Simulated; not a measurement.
# AsS5: a trial structure relaxed, part 3 of 4

The task: take a trial cell of AsS5 to zero force and stress.

DFT PBE, scalar-relativistic, plane waves, PAW. The steps go on from the part before.

## 5. Another rough relaxation

The end of the coarse run is made exact in the group found at a tolerance of 0.06 Å and reduced to its primitive cell.

input.yaml

```yaml
crystal:
  lattice:
    - [6.408876875, 0.0, 0.0]
    - [-3.2044384375, 5.5502501835, 0.0]
    - [0.0, 0.0, 3.2761105917]
  atoms:
    - { symbol: As, position: [0.0, 0.0, 0.0] }
    - { symbol: S, position: [0.5, 0.0, 0.5] }
    - { symbol: S, position: [0.5, 0.5, 0.5] }
    - { symbol: S, position: [0.0, 0.5, 0.5] }
    - { symbol: S, position: [0.3333333333, 0.6666666667, 0.0] }
    - { symbol: S, position: [0.6666666667, 0.3333333333, 0.0] }
basis:
  ecutwfc: 420
kpoints:
  mp_grid: { grid: [3, 3, 6] }
hamiltonian:
  xc: pbe
scf:
  occupations: { method: gaussian, width: 0.1 }
  lower_state_search: "off"
output:
  forces: true
  stress: true
  eigenvalues: true
relax:
  adjacent_minimum: "off"
  f_tol: 0.04
  max_steps: 70
  cell: { stress_tol: 0.4 }
```

Launch:

```console
$ dft run input.yaml --threads 1 --pin off --max-ram 2560MiB --backend cpu --events-out ev --progress --plain --runs-dir out
```

What it wrote:

```text
Warning: RAYON_NUM_THREADS=1 ignored (pool sized by the plan → 1); use --threads N
Engine: dft, x86_64-unknown-linux-gnu
Pseudopotentials: kind: paw
Pseudopotential: As, paw, valence charge 15, recommended cutoff 420 eV (normal), As.paw
Pseudopotential: S, paw, valence charge 6, recommended cutoff 420 eV (normal), S.paw
Functional definition: PBE
  parameter kappa = 0.804
  parameter beta = 0.06672455060314922
  exchange = pbe_x(kappa = kappa, mu = beta*pi^2/3)
  correlation = pbe_c(beta = beta)
Crystal: 6 atoms, lattice volume = 116.534 Å³
Basis set: ecut = 420 eV, 2279 PW (Γ), exchange–correlation on 90×90×48 points (8 copies of the dense FFT grid, shifted against one another)
Bands: 29, of which v1, the nominal top of the filled ones, is band 23 counted from 1 (22 counted from 0)
Symmetry: 24 space group operations
Space group: P6/mmm (ITA 191), of the structure as read, at distance tolerance 4.9e-5 Å
k-points: 12 of 54
Non-local potential: As, projectors of the file, l = 0: 2, l = 1: 2, l = 2: 3, l = 3: 1
Non-local potential: S, projectors of the file, l = 0: 2, l = 1: 2, l = 2: 2
PAW form: soft (Blöchl's): semilocal exchange-correlation on the pseudo side does not see the compensation charge
PAW one-centre angular grid: As, 590 points (default); XC on 64 Gauss nodes
PAW one-centre angular grid: S, 110 points (default); XC on 64 Gauss nodes
Initial density: superposition of atomic densities (neutral atoms: chi_scale 0, normalization atom), corrected by the library's trained network
Initial wavefunctions: pseudopotential atomic-orbital guess
Functional: x = pbe(κ = 0.804, μ = 0.2195149727645171), c = pbe(β = 0.06672455060314922)
SCF iter   1: F=—  HF=-9360.791897 eV  |F-HF|=—  |Δ(HF+E_count)|=         —  Δρ=4.12e-3  dr2=1.76e-2  ethr=1.77e-3  ⟨swp⟩=7.4  Hψ=1586  notcnv=0
preconditioner: auto → Kerker (q_TF=auto, 2.328 Å⁻¹)  [metal: Δε(μ)=0.042 eV  Ē_g=8.347 eV  σ=0.100 eV  W_gap=0.24  n_scr=32 (ndim 8)  ℏωp=20.4 eV  f_vac=0.000  D(μ)=5.91/eV (n_scr^D=68)]
SCF iter   2: F=—  HF=-9360.789088 eV  |F-HF|=—  |Δ(HF+E_count)|=   2.81e-3  Δρ=2.42e-3  dr2=8.01e-3  ethr=3.90e-5  ⟨swp⟩=1.4  Hψ=490  notcnv=0
SCF iter   3: F=—  HF=-9360.788348 eV  |F-HF|=—  |Δ(HF+E_count)|=   7.40e-4  Δρ=4.24e-4  dr2=4.85e-4  ethr=1.78e-5  ⟨swp⟩=2.3  Hψ=486  notcnv=0
SCF iter   4: F=—  HF=-9360.788308 eV  |F-HF|=—  |Δ(HF+E_count)|=   4.00e-5  Δρ=1.42e-4  dr2=2.75e-5  ethr=1.08e-6  ⟨swp⟩=2.0  Hψ=562  notcnv=0
SCF iter   5: F=—  HF=-9360.788433 eV  |F-HF|=—  |Δ(HF+E_count)|=   1.24e-4  Δρ=6.44e-5  dr2=7.03e-6  ethr=6.12e-8  ⟨swp⟩=2.0  Hψ=588  notcnv=0
SCF iter   6: F=—  HF=-9360.788434 eV  |F-HF|=—  |Δ(HF+E_count)|=   1.10e-6  Δρ=1.83e-5  dr2=4.30e-7  ethr=1.56e-8  ⟨swp⟩=2.1  Hψ=575  notcnv=0
SCF iter   7: F=-9360.788434 eV  HF=-9360.788434 eV  |F-HF|=4.59e-9  |Δ(HF+E_count)|=   2.88e-7  Δρ=3.48e-6  dr2=1.81e-8  ethr=2.22e-10  ⟨swp⟩=7.1  Hψ=1482  notcnv=0
SCF 1 converged in 7 iterations: F = -9360.788434 eV  dr2 = 1.81e-8
relax step   1: F+E_penalty+E_count = -9360.78843402 eV  Δ(F+E_penalty+E_count) = +0.000e0 eV  max|allowed force component| = 7.247e-17 eV/Å  Δτ_max = 0.0000 Å  P = -0.896 GPa  Ω = 116.534 Å³  (7 SCF iters, dr2 threshold 1.00e-7 eV, accepted)
Crystal: 6 atoms, lattice volume = 116.889 Å³
Basis set: ecut = 420 eV, 2243 PW (Γ), exchange–correlation on 90×90×48 points (8 copies of the dense FFT grid, shifted against one another)
Initial density: handed on by an earlier stage of this run
Initial wavefunctions: those handed on with the density
iter 1 solved again at ethr=1.56e-5 eV; its pass at ethr=3.10e-3 eV (dr2=7.03e-3 eV) is discarded
SCF iter   1: F=—  HF=-9360.936325 eV  |F-HF|=—  |Δ(HF+E_count)|=         —  Δρ=3.25e-3  dr2=8.52e-3  ethr=1.56e-5  ⟨swp⟩=2.2  Hψ=2185  notcnv=0
preconditioner: auto → Kerker (q_TF=auto, 2.327 Å⁻¹)  [metal: Δε(μ)=0.083 eV  Ē_g=8.461 eV  σ=0.100 eV  W_gap=0.41  n_scr=32 (ndim 8)  ℏωp=20.3 eV  f_vac=0.000  D(μ)=5.04/eV (n_scr^D=44)]
SCF iter   2: F=—  HF=-9360.935081 eV  |F-HF|=—  |Δ(HF+E_count)|=   1.24e-3  Δρ=1.78e-3  dr2=2.58e-3  ethr=1.56e-5  ⟨swp⟩=1.0  Hψ=348  notcnv=0
SCF iter   3: F=—  HF=-9360.934536 eV  |F-HF|=—  |Δ(HF+E_count)|=   5.46e-4  Δρ=2.48e-4  dr2=1.40e-4  ethr=5.73e-6  ⟨swp⟩=2.2  Hψ=562  notcnv=0
SCF iter   4: F=—  HF=-9360.934488 eV  |F-HF|=—  |Δ(HF+E_count)|=   4.79e-5  Δρ=5.95e-5  dr2=8.99e-6  ethr=3.12e-7  ⟨swp⟩=2.0  Hψ=447  notcnv=0
SCF iter   5: F=—  HF=-9360.934488 eV  |F-HF|=—  |Δ(HF+E_count)|=   7.90e-7  Δρ=1.67e-5  dr2=6.33e-7  ethr=2.00e-8  ⟨swp⟩=2.0  Hψ=557  notcnv=0
SCF iter   6: F=-9360.934488 eV  HF=-9360.934488 eV  |F-HF|=1.40e-9  |Δ(HF+E_count)|=   2.54e-7  Δρ=9.26e-6  dr2=9.93e-8  ethr=1.33e-9  ⟨swp⟩=5.2  Hψ=1406  notcnv=0
SCF 2 converged in 6 iterations: F = -9360.934488 eV  dr2 = 9.93e-8
relax step   2: F+E_penalty+E_count = -9360.93448819 eV  Δ(F+E_penalty+E_count) = -1.461e-1 eV  max|allowed force component| = 3.423e-16 eV/Å  Δτ_max = 0.0000 Å  P = -0.348 GPa  Ω = 116.889 Å³  energy of the carried Pulay correction = +6.847e-6 eV  (6 SCF iters, dr2 threshold 6.00e-7 eV, accepted)
Crystal: 6 atoms, lattice volume = 116.460 Å³
Basis set: ecut = 420 eV, 2267 PW (Γ), exchange–correlation on 90×90×48 points (8 copies of the dense FFT grid, shifted against one another)
iter 1 solved again at ethr=3.60e-6 eV; its pass at ethr=3.10e-3 eV (dr2=1.62e-3 eV) is discarded
SCF iter   1: F=—  HF=-9360.936275 eV  |F-HF|=—  |Δ(HF+E_count)|=         —  Δρ=6.32e-4  dr2=1.65e-3  ethr=3.60e-6  ⟨swp⟩=2.1  Hψ=1754  notcnv=0
preconditioner: auto → Resta (q_TF=auto, 2.328 Å⁻¹)  ε∞=6.8  [insulator: Δε(μ)=0.117 eV  Ē_g=8.475 eV  σ=0.100 eV  W_gap=0.53  n_scr=32 (ndim 8)  ℏωp=20.4 eV  f_vac=0.000  D(μ)=4.72/eV (n_scr^D=32)  ε∞_Penn≈6.8]
SCF iter   2: F=—  HF=-9360.936142 eV  |F-HF|=—  |Δ(HF+E_count)|=   1.32e-4  Δρ=2.70e-4  dr2=2.98e-4  ethr=3.60e-6  ⟨swp⟩=1.0  Hψ=348  notcnv=0
SCF iter   3: F=—  HF=-9360.936066 eV  |F-HF|=—  |Δ(HF+E_count)|=   7.59e-5  Δρ=5.23e-5  dr2=6.13e-6  ethr=6.61e-7  ⟨swp⟩=1.0  Hψ=348  notcnv=0
SCF iter   4: F=—  HF=-9360.936067 eV  |F-HF|=—  |Δ(HF+E_count)|=   3.35e-7  Δρ=1.67e-5  dr2=4.17e-7  ethr=1.36e-8  ⟨swp⟩=2.0  Hψ=575  notcnv=0
iter 5 did not close the SCF: its close was put off for the readings that it lacked (scf_convergence_deferred on its scf_iter line)
SCF iter   5: F=-9360.936066 eV  HF=-9360.936066 eV  |F-HF|=7.07e-9  |Δ(HF+E_count)|=   4.82e-7  Δρ=7.41e-6  dr2=7.50e-8  ethr=9.26e-10  ⟨swp⟩=2.0  Hψ=602  notcnv=0
SCF iter   6: F=-9360.936066 eV  HF=-9360.936066 eV  |F-HF|=2.40e-9  |Δ(HF+E_count)|=   7.34e-9  Δρ=1.86e-6  dr2=4.60e-9  ethr=1.67e-10  ⟨swp⟩=2.2  Hψ=1096  notcnv=0
SCF 3 converged in 6 iterations: F = -9360.936066 eV  dr2 = 4.60e-9
relax step   3: F+E_penalty+E_count = -9360.93606619 eV  Δ(F+E_penalty+E_count) = -1.578e-3 eV  max|allowed force component| = 8.789e-17 eV/Å  Δτ_max = 0.0000 Å  P = -0.203 GPa  Ω = 116.460 Å³  energy of the carried Pulay correction = +3.128e-5 eV  (6 SCF iters, dr2 threshold 6.00e-7 eV, accepted)
Initial wavefunctions: pseudopotential atomic-orbital guess (no wavefunctions were taken with the density)
iter 1 solved again at ethr=2.99e-7 eV; its pass at ethr=3.10e-3 eV (dr2=1.34e-4 eV) is discarded
SCF iter   1: F=—  HF=-9360.936183 eV  |F-HF|=—  |Δ(HF+E_count)|=         —  Δρ=2.23e-5  dr2=7.17e-8  ethr=2.99e-7  ⟨swp⟩=2.9  Hψ=2442  notcnv=0
eigensolver tolerance schedule: the retry pair's looser diagonalisation over-reported the residual by 1873.91 of it (diagonalisation noise at 0.22 of the residual, at the tolerance the schedule requests for it); recorded, not acted on — ethr = c·dr2/N_el stays at c = 1.0e-1
preconditioner: auto → Resta (q_TF=auto, 2.328 Å⁻¹)  ε∞=6.8  [insulator: Δε(μ)=0.108 eV  Ē_g=8.476 eV  σ=0.100 eV  W_gap=0.50  n_scr=32 (ndim 8)  ℏωp=20.4 eV  f_vac=0.000  D(μ)=4.70/eV (n_scr^D=32)  ε∞_Penn≈6.8]
SCF iter   2: F=—  HF=-9360.936142 eV  |F-HF|=—  |Δ(HF+E_count)|=   4.12e-5  Δρ=1.15e-5  dr2=1.44e-8  ethr=1.59e-10  ⟨swp⟩=2.3  Hψ=666  notcnv=0
iter 3 did not close the SCF: its close was put off for the readings that it lacked (scf_convergence_deferred on its scf_iter line)
SCF iter   3: F=-9360.936142 eV  HF=-9360.936142 eV  |F-HF|=1.19e-8  |Δ(HF+E_count)|=   6.27e-7  Δρ=1.81e-6  dr2=8.72e-10  ethr=3.20e-11  ⟨swp⟩=2.0  Hψ=577  notcnv=0
iter 4 did not close the SCF: its close was put off for the readings that it lacked (scf_convergence_deferred on its scf_iter line)
SCF iter   4: F=-9360.936142 eV  HF=-9360.936142 eV  |F-HF|=3.46e-11  |Δ(HF+E_count)|=   1.22e-8  Δρ=2.19e-7  dr2=6.87e-11  ethr=1.94e-12  ⟨swp⟩=2.0  Hψ=576  notcnv=0
iter 5 did not close the SCF: its close was put off for the readings that it lacked (scf_convergence_deferred on its scf_iter line)
SCF iter   5: F=-9360.936142 eV  HF=-9360.936142 eV  |F-HF|=7.28e-12  |Δ(HF+E_count)|=  5.28e-11  Δρ=6.94e-8  dr2=7.60e-12  ethr=1.00e-12  ⟨swp⟩=1.8  Hψ=489  notcnv=0
SCF iter   6: F=-9360.936142 eV  HF=-9360.936142 eV  |F-HF|=0.00e0  |Δ(HF+E_count)|=    0.00e0  Δρ=3.66e-8  dr2=1.41e-12  ethr=1.00e-12  ⟨swp⟩=2.0  Hψ=878  notcnv=0
SCF 4 converged in 6 iterations: F = -9360.936142 eV  dr2 = 1.41e-12
relax step   4: F+E_penalty+E_count = -9360.93614231 eV  Δ(F+E_penalty+E_count) = -7.612e-5 eV  max|allowed force component| = 6.785e-17 eV/Å  Δτ_max = 0.0000 Å  P = -0.201 GPa  Ω = 116.460 Å³  stress off target by 2.84e-1 GPa  SCF on the basis re-selected at this cell (its energy is not comparable with the rows above)  (6 SCF iters)
basis re-selected at this cell: Δ(F+E_penalty+E_count) = -7.612e-5 eV, ΔP = +0.002 GPa vs the last step (what re-selecting the basis moved, of the pressure what is left beyond the Pulay correction that the steps carried, after the strain that the cell walked since its last selection, with what the two solves' SCF thresholds leave and, on support functions, any second-order correction that the steps lacked; it is no measure of the basis error at this ecutwfc). This SCF's stress stands 2.84e-1 GPa from its target on what of the cell is left free (relax.cell.stress_tol is 4.00e-1 GPa) and its largest allowed force component is 6.78e-17 eV/Å (relax.f_tol is 4.00e-2 eV/Å): within both
SCF converged after 6 iterations
Free energy (F): -9360.936142 eV
Harris-Foulkes:  -9360.936142 eV  (|F-HF|=0.00e0)
Internal energy: -9360.912649 eV  (E = F + TS)
E sigma→0 (E₀):  -9360.924396 eV
Entropy (-TS):   -0.023493 eV (-3.916 meV/atom)
Fermi energy:    7.643297 eV
--- Per-component energies (eV) ---
  E_band       = -255.783623
  E_kinetic    = 624.064725
  E_local      = -2399.957580  (includes V_loc(G=0)·N_el)
  E_nonlocal   = -524.340281
  E_hartree    = 1171.858880
  E_xc         = -558.714752
  E_vxc        = -508.639792  (∫ρ·V_xc dr)
  E_paw        = -4834.597306  (= ΣΔE_a)
  E_vpaw       = 209.371527  (= ΣTr[D̂ρ^β])
  E_aug_tail   = 0.000016  (compensation charges beyond the density's cutoff)
  E_ewald      = -2839.226351
  E_smearing   = -0.023493  (= −TS)
  E_closure    = -0.000000  (closes the sum)
  Σ components = -9360.936142   (vs F -9360.936142, Δ=0.00e0)
--- Forces (eV/Å), atoms counted from 1 ---
  atom   1  As     0.00000000     0.00000000     0.00000000
  atom   2  S      0.00000000     0.00000000     0.00000000
  atom   3  S     -0.00000000     0.00000000     0.00000000
  atom   4  S      0.00000000    -0.00000000     0.00000000
  atom   5  S      0.00000000    -0.00000000     0.00000000
  atom   6  S     -0.00000000     0.00000000     0.00000000
  max |Σ_I F_I| component: 9.25e-18 eV/Å
--- Stress (GPa, compression-positive) ---
       -0.160141       0.000000      -0.000000
        0.000000      -0.160141       0.000000
       -0.000000       0.000000      -0.283757
  P = ⅓ Tr σ = -0.2013 GPa (-2.013 kbar)
--- Band table (eV; the first three rows and the last of 12) ---
  k-point 0: bands = ["-28.6261", "-28.6261", "-28.5891", "-28.5878", "-28.5878", "-9.7759", "-7.5116", "-6.1593", "-6.1593", "-3.0855", "-0.9846", "0.7207", "0.7207", "3.3162", "4.3229", "4.3229", "5.4312", "6.2674", "6.2674", "6.3887", "6.6863", "6.6863", "7.0198", "8.2501", "8.2501", "10.7625", "10.9023", "11.1904", "11.1904"]
  k-point 1: bands = ["-28.6260", "-28.6260", "-28.5891", "-28.5891", "-28.5840", "-9.4088", "-7.2003", "-5.8699", "-5.8699", "-2.8142", "-2.0098", "1.0897", "1.0897", "2.6671", "3.3730", "3.8536", "3.8536", "4.6307", "4.6307", "6.5623", "8.2277", "8.2277", "8.2439", "8.2439", "8.8005", "9.4721", "9.4721", "9.7546", "10.2690"]
  k-point 2: bands = ["-28.6257", "-28.6257", "-28.5919", "-28.5919", "-28.5738", "-8.3238", "-6.3822", "-5.1295", "-5.1295", "-4.3287", "-2.0066", "-0.1344", "1.3717", "1.3717", "2.1846", "2.1846", "4.1482", "5.3710", "5.3710", "5.9777", "6.5833", "6.5833", "6.9517", "8.0173", "8.3104", "8.3104", "9.4167", "9.4167", "12.1932"]
  k-point 11: bands = ["-28.6256", "-28.6256", "-28.5933", "-28.5933", "-28.5688", "-6.2759", "-6.2759", "-5.7643", "-5.7643", "-4.6219", "-1.6341", "0.3077", "0.9389", "0.9389", "1.6784", "1.6784", "3.8507", "4.3595", "5.0609", "5.9405", "5.9405", "6.3940", "7.8797", "7.8797", "8.3576", "8.3576", "9.1346", "9.9758", "9.9758"]
--- Relaxed structure (3 steps of the walk, 3 accepted, 1 SCFs on fresh bases) ---
  F+E_penalty+E_count = -9360.93614231 eV   max|allowed force component| = 6.785e-17 eV/Å   (the final SCF, on the basis selected at the relaxed cell)
  cell:  # Å, volume = 116.4598 Å³
    - [6.56230669966014, 1.3477317545822659e-33, 2.7135118309117007e-18]
    - [-3.28115334983007, 5.6831243093305, -1.3567559154558502e-18]
    - [1.3871018313071222e-18, 1.291758591851972e-34, 3.122716417842759]
  atoms:
    - { symbol: As, position: [-2.298197301831502e-34, -2.67960155368042e-34, 1.2757614105516475e-38] }
    - { symbol: S, position: [0.5, 9.928020144931053e-35, 0.5] }
    - { symbol: S, position: [0.5, 0.5, 0.5] }
    - { symbol: S, position: [-1.0568706209502215e-19, 0.5, 0.5] }
    - { symbol: S, position: [0.3333333333333333, 0.6666666666666667, -4.350075283660921e-35] }
    - { symbol: S, position: [0.6666666666666667, 0.3333333333333333, 0.0] }
```

It took 11 s on 1 thread of Intel Xeon at 2.70GHz, shared host; peak memory 0.4 GiB.

The steps of the relaxation:

| step | E - E(step 1) (eV/cell) | largest force component (eV/Å) | pressure (GPa) | volume (Å³) |
| --- | --- | --- | --- | --- |
| 1 | 0.0000 | 0.0000 | -0.90 | 116.53 |
| 2 | -0.1461 | 0.0000 | -0.35 | 116.89 |
| 3 | -0.1476 | 0.0000 | -0.20 | 116.46 |
| 4 | -0.1477 | 0.0000 | -0.20 | 116.46 |

Step 1 is the start. Step 4 repeats the geometry before it on a plane-wave basis chosen anew for that cell, so its energy need not be comparable with the rows above.

|  | before | after | change |
| --- | --- | --- | --- |
| a (Å) | 6.409 | 6.562 | +2.4 % |
| b (Å) | 6.409 | 6.562 | +2.4 % |
| c (Å) | 3.276 | 3.123 | -4.7 % |
| volume (Å³/atom) | 19.42 | 19.41 | -0.1 % |
| shortest distance (Å) | 2.471 | 2.455 | -0.7 % |
| space group (0.01 Å) | P6/mmm | P6/mmm | same |

The run keeps the 24 symmetry operations of the start, so it could not have lowered the symmetry.

(Part 3 of 4 ends here.)
